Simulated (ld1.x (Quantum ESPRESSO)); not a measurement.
**Pseudopotential generation for nitrogen: PAW, PBE**

Do these settings give a usable potential? It is generated, then checked for transferability, scattering, ghosts and hardness.

Program: ld1.x (Quantum ESPRESSO) 7.5. Reference atom: PBE, scalar-relativistic, spherical and spin-unpolarised. All values are calculated.

1 further run of the same task is left out (set aside as unsound or not needed).

## (1) Settings

The settings as typed:

```json
{
  "element": "nitrogen (N, Z = 7)",
  "type": "PAW",
  "frozen core": "[He]",
  "valence charge": "5",
  "reference configuration": "2s2 2p1.5 (charge +1.5)",
  "partial waves": "2s (bound): rcut 0.60, rcutus 0.85 bohr; 2s channel at -2 Ry: rcut 0.60, rcutus 0.85 bohr; 2p (bound): rcut 1.55, rcutus 2.98 bohr; 2p channel at -1 Ry: rcut 1.55, rcutus 2.98 bohr",
  "local potential": "all-electron potential smoothed inside 1.05 bohr (lloc = -1)",
  "core correction": "Bessel-smoothed model core inside 0.75 bohr",
  "augmentation charge": "GAUSS, radius 0.60 bohr"
}
```

The nodes and maxima of the atom's own shells, from an earlier all-electron run, set the scale for the radii.

All-electron outer shells of the reference configuration (PBE, scalar-relativistic, ld1.x):

```csv
shell,level (eV),outermost node (bohr),outermost maximum (bohr)
1s,-412.15,–,0.15
2s,-40.50,0.32,0.97
2p,-28.73,–,0.89
3d,-4.56,–,3.83
```

## (2) Generation

The input, N.in:

```
 &input
   title='N', zed=7., rel=1, dft='PBE', iswitch=3,
   config='[He] 2s2 2p1.5',
   nld=2, rlderiv=3.25, eminld=-5.0, emaxld=5.0, deld=0.02
 /
 &inputp
   pseudotype=3, lpaw=.true., tm=.true., lloc=-1, rcloc=1.05,
   nlcc=.true., new_core_ps=.true., rcore=0.75,
   which_augfun='GAUSS', rmatch_augfun=0.60,
   file_pseudopw='N.UPF', file_wfcaegen='ae.wfc', file_wfcncgen='nc.wfc', file_beta='beta', file_chi='chi', file_wfcusgen='us.wfc'
 /
4
2S  1  0   2.00   0.00  0.60  0.85  0.0
2S  1  0   0.00  -2.00  0.60  0.85  0.0
2P  2  1   1.50   0.00  1.55  2.98  0.0
2P  2  1   0.00  -1.00  1.55  2.98  0.0
 &test
   configts(1)='2s2 2p1.5'
 /
```

On the command line:

```
ld1.x < N.in > N.out
```

The output, N.out (without the banner and most projector matrices):

```text
     Program LD1 v.7.5
     --------------------------- All-electron run ----------------------------

     N
     scalar relativistic calculation

     atomic number is  7.00
     dft =PBE   lsd =0 sic =0 latt =0  beta=0.20 tr2=1.0E-14
     Exchange-correlation= PBE
                           (   1   4   3   4   0   0   0)
     mesh =1085 r(mesh) =  99.89202 a.u. xmin = -7.00 dx = 0.01250
     1 Ry =  13.60569312 eV, c = 137.03599908

     n l     nl                  e(Ry)          e(Ha)          e(eV)
     1 0     1S 1( 2.00)       -30.2927       -15.1463      -412.1529
     2 0     2S 1( 2.00)        -2.9766        -1.4883       -40.4991
     2 1     2P 1( 1.50)        -2.1117        -1.0559       -28.7317

     final scf error:  2.7E-16 reached in  16 iterations

     Etot =    -107.001811 Ry,     -53.500906 Ha,   -1455.833810 eV

     Ekin =     106.859899 Ry,      53.429949 Ha,    1453.902990 eV
     Encl =    -242.574113 Ry,    -121.287057 Ha,   -3300.388947 eV
     Eh   =      40.630404 Ry,      20.315202 Ha,     552.804810 eV
     Exc  =     -11.918001 Ry,      -5.959000 Ha,    -162.152662 eV

     normalization and overlap integrals

     s(1S/1S) =  1.000000  <r> =   0.2295  <r2> =    0.0713  r(max) =   0.1483
     s(2S/2S) =  1.000000  <r> =   1.2071  <r2> =    1.7340  r(max) =   0.9671
     s(2P/2P) =  1.000000  <r> =   1.2014  <r2> =    1.8053  r(max) =   0.8861

     ------------------------ End of All-electron run ------------------------

     --------------------- Generating PAW atomic setup --------------------

      Generating local potential from pseudized AE potential:
      Matching radius rcloc =   1.0500

      Local pseudo, rcloc= 1.056 Estimated cut-off energy=    20.75 Ry

      Computing core charge for nlcc:

       r > 0.75 : true rho core
      Core charge pseudized with two Bessel functions
      Integrated core pseudo-charge :   0.27
      Wfc-us  2S rcutus= 0.843  Estimated cut-off energy=    60.27 Ry
      Wfc-us  2S rcutus= 0.843  Estimated cut-off energy=    61.67 Ry
      Wfc-us  2P rcutus= 3.016  Estimated cut-off energy=     9.59 Ry
      Wfc-us  2P rcutus= 3.016  Estimated cut-off energy=    18.16 Ry

     Required augmentation: GAUSS   radius:    0.600000
     Message from routine us2paw:
     GAUSS augmentation functions are ususally harder than BESSEL; use BESSEL instead unless you have discontinuity in local potential

     Estimated PAW energy =  -25.705872 Ryd

     The PAW screened D coefficients
     1.27065     1.31043     0.00000     0.00000
     1.31043     1.35095     0.00000     0.00000
     0.00000     0.00000    -1.79674     0.36350
     0.00000     0.00000     0.36350     0.52490

     The PAW descreened D coefficients (US)
     1.60320     1.59701     0.00000     0.00000
     1.59701     1.60887     0.00000     0.00000
     0.00000     0.00000    11.95823    -3.69933
     0.00000     0.00000    -3.69933   -22.49591

     ------------------- End of pseudopotential generation -------------------

     [... the all-electron block is printed once more ...]


     Computing logarithmic derivative in   3.23122
     Computing logarithmic derivative in   3.23122
     Computing the partial wave expansion
     R is outside the sphere for l=    0 j= 0.00
     R is outside the sphere for l=    0 j= 0.00
     R is outside the sphere for l=    1 j= 0.00
     R is outside the sphere for l=    1 j= 0.00

     ---------------------- Testing the pseudopotential ----------------------

     N
     scalar relativistic calculation

     atomic number is  7.00   valence charge is  5.00
     dft = SLA  PW   PBX  PBC   lsd =0 sic =0 latt =0  beta=0.20 tr2=1.0E-14
     mesh =1085 r(mesh) =  99.89202 xmin = -7.00 dx = 0.01250

     n l     nl             e AE (Ry)        e PS (Ry)    De AE-PS (Ry)
     1 0     2S   1( 2.00)       -2.97663       -2.97665        0.00003
     2 1     2P   1( 1.50)       -2.11174       -2.11174        0.00000

     eps = 8.9E-15  iter =  8

     Etot =    -107.001811 Ry,     -53.500906 Ha,   -1455.833810 eV
     Etotps =   -25.705921 Ry,     -12.852961 Ha,    -349.746879 eV

     Ekin =      18.564696 Ry,       9.282348 Ha,     252.585561 eV
     Encl =     -41.603622 Ry,     -20.801811 Ha,    -566.046109 eV
     Ehrt =       9.251000 Ry,       4.625500 Ha,     125.866266 eV
     Ecxc =     -11.917996 Ry,      -5.958998 Ha,    -162.152597 eV
     (Ecc =      -0.332511 Ry,      -0.166256 Ha,      -4.524044 eV)

     ---------------------- End of pseudopotential test ----------------------
```

It took 0.48 s on 1 thread, shared host. (Generation and the later configuration tests together.)

Partial waves on a coarse radial grid (AE all-electron, PS pseudo):

| r (bohr) | 2p AE | 2p PS |
| --- | --- | --- |
| 0.149 | 0.1650 | 0.0082 |
| 0.298 | 0.4248 | 0.0322 |
| 0.447 | 0.6384 | 0.0699 |
| 0.596 | 0.7800 | 0.1182 |
| 0.745 | 0.8559 | 0.1730 |
| 0.894 | 0.8771 | 0.2299 |
| 1.043 | 0.8583 | 0.2844 |
| 1.192 | 0.8130 | 0.3324 |
| 1.341 | 0.7520 | 0.3705 |
| 1.490 | 0.6832 | 0.3962 |
| 1.639 | 0.6122 | 0.4084 |
| 1.788 | 0.5426 | 0.4071 |
| 1.937 | 0.4768 | 0.3934 |
| 2.086 | 0.4162 | 0.3696 |
| 2.235 | 0.3611 | 0.3382 |
| 2.384 | 0.3118 | 0.3025 |
| 2.533 | 0.2681 | 0.2652 |
| 2.682 | 0.2296 | 0.2291 |
| 2.831 | 0.1958 | 0.1958 |
| 2.980 | 0.1665 | 0.1665 |
| 3.129 | 0.1411 | 0.1411 |
| 3.278 | 0.1193 | 0.1193 |
| 3.427 | 0.1006 | 0.1006 |
| 3.576 | 0.0846 | 0.0846 |
| 3.725 | 0.0710 | 0.0710 |
| 3.874 | 0.0594 | 0.0594 |

## (3) Testing the new file in other configurations

The input, N.test.in:

```
 &input
   title='N', zed=7., rel=1, dft='PBE', iswitch=2,
   config='[He] 2s2 2p1.5'
 /
 &test
   file_pseudo='N.UPF', nconf=8,
   configts(1)='2s2 2p1.5',
   configts(2)='2s2 2p3',
   configts(3)='2s2 2p2',
   configts(4)='2s2 2p1',
   configts(5)='2s2 2p2.5',
   configts(6)='2s2 2p3.3',
   configts(7)='2s2 2p0',
   configts(8)='2s1 2p0'
 /
```

On the command line:

```
ld1.x < N.test.in > N.test.out
```

N.test.out, the pseudopotential blocks:

```text
     ---------------------- Testing the pseudopotential ----------------------

     N
     scalar relativistic calculation

     atomic number is  7.00   valence charge is  5.00
     dft =SLA  PW   PBX  PBC   lsd =0 sic =0 latt =0  beta=0.20 tr2=1.0E-14
     mesh =1085 r(mesh) =  99.89202 xmin = -7.00 dx = 0.01250

     n l     nl             e AE (Ry)        e PS (Ry)    De AE-PS (Ry)
     1 0     2S   1( 2.00)       -2.97663       -2.97665        0.00003
     2 1     2P   1( 1.50)       -2.11174       -2.11174        0.00000

     eps = 8.9E-15  iter =  8

     Etot =    -107.001811 Ry,     -53.500906 Ha,   -1455.833810 eV
     Etotps =   -25.705921 Ry,     -12.852961 Ha,    -349.746879 eV

     Ekin =      18.564696 Ry,       9.282348 Ha,     252.585561 eV
     Encl =     -41.603622 Ry,     -20.801811 Ha,    -566.046109 eV
     Ehrt =       9.251000 Ry,       4.625500 Ha,     125.866266 eV
     Ecxc =     -11.917996 Ry,      -5.958998 Ha,    -162.152597 eV
     (Ecc =      -0.332511 Ry,      -0.166256 Ha,      -4.524044 eV)

     ---------------------- End of pseudopotential test ----------------------
```

7 tests gave no usable energy difference (2s2 2p3; 2s2 2p2; 2s2 2p1; 2s2 2p2.5; others); the test run stopped with "negative rho".

## (4) Does it scatter like the atom?

Taken from the files of the generation run. The phase is arctan(r·u′/u) with u = r·R, unwrapped, with energies in Ry. A pole is an energy at which the radial function vanishes at the test radius. The pseudo phase is shifted by a multiple of π to meet the all-electron one at the reference energy. Levels narrower than the energy grid can be missing from the poles. Left out: p, where the overlap operator is not positive , so their phases aren't trusted. The last column is the largest difference on the grid between −1 and +1 Ry.

| channel | radius (bohr) | reference (Ry) | poles AE | poles PS | window around the reference with phases within 0.05 rad (Ry) | largest difference near zero (rad) |
| --- | --- | --- | --- | --- | --- | --- |
| s | 3.23 | -2.98 | -2.95, 0.91 | -2.95, 0.91 | the whole range | 0.001 |

Phases (rad) along the scan:

| E (Ry) | s AE | s PS |
| --- | --- | --- |
| -5.00 | 1.411 | 1.411 |
| -4.48 | 1.398 | 1.398 |
| -3.96 | 1.380 | 1.380 |
| -3.44 | 1.349 | 1.349 |
| -2.92 | -1.666 | -1.666 |
| -2.40 | -1.817 | -1.817 |
| -1.88 | -1.891 | -1.891 |
| -1.36 | -2.038 | -2.038 |
| -0.84 | -2.562 | -2.562 |
| -0.32 | -4.083 | -4.084 |
| 0.20 | -4.536 | -4.536 |
| 0.72 | -4.679 | -4.679 |
| 1.24 | -4.762 | -4.762 |
| 1.76 | -4.836 | -4.837 |
| 2.28 | -4.938 | -4.939 |
| 2.80 | -5.171 | -5.175 |
| 3.32 | -6.330 | -6.353 |
| 3.84 | -7.443 | -7.448 |
| 4.36 | -7.663 | -7.665 |
| 4.88 | -7.750 | -7.751 |

## (5) Plane-wave convergence, by spherical Bessel functions

This step uses the generator's waves and projectors in a separate script. Basis: spherical Bessel functions vanishing at 20 bohr, q² up to the cutoff; potential fixed at the reference.

No cutoffs are read. The overlap operator is not positive in p (lowest eigenvalue -12.682), so the test is not defined there. The ghost test is not conclusive.

## (6) Results

| quantity | value |
| --- | --- |
| cutoffs | not determined |
| bound ghosts | not determined |
| configuration tests | no usable energy difference |
| largest phase difference near zero energy, channels read | 0.001 rad |
| lowest eigenvalue of the overlap (Bessel basis) | -12.682 (p) |

**Reading.** The overlap operator is not positive definite in p, so a plane-wave run would break down once the basis is large enough. The test run broke off, so later configurations gave nothing; no test gave an energy difference. No cutoffs are read. Ghosts could not be judged. Near zero energy the phases of the channels with partial waves that could be evaluated agree within 0.001 rad. These are tests on the free atom; a crystal test is still owed.
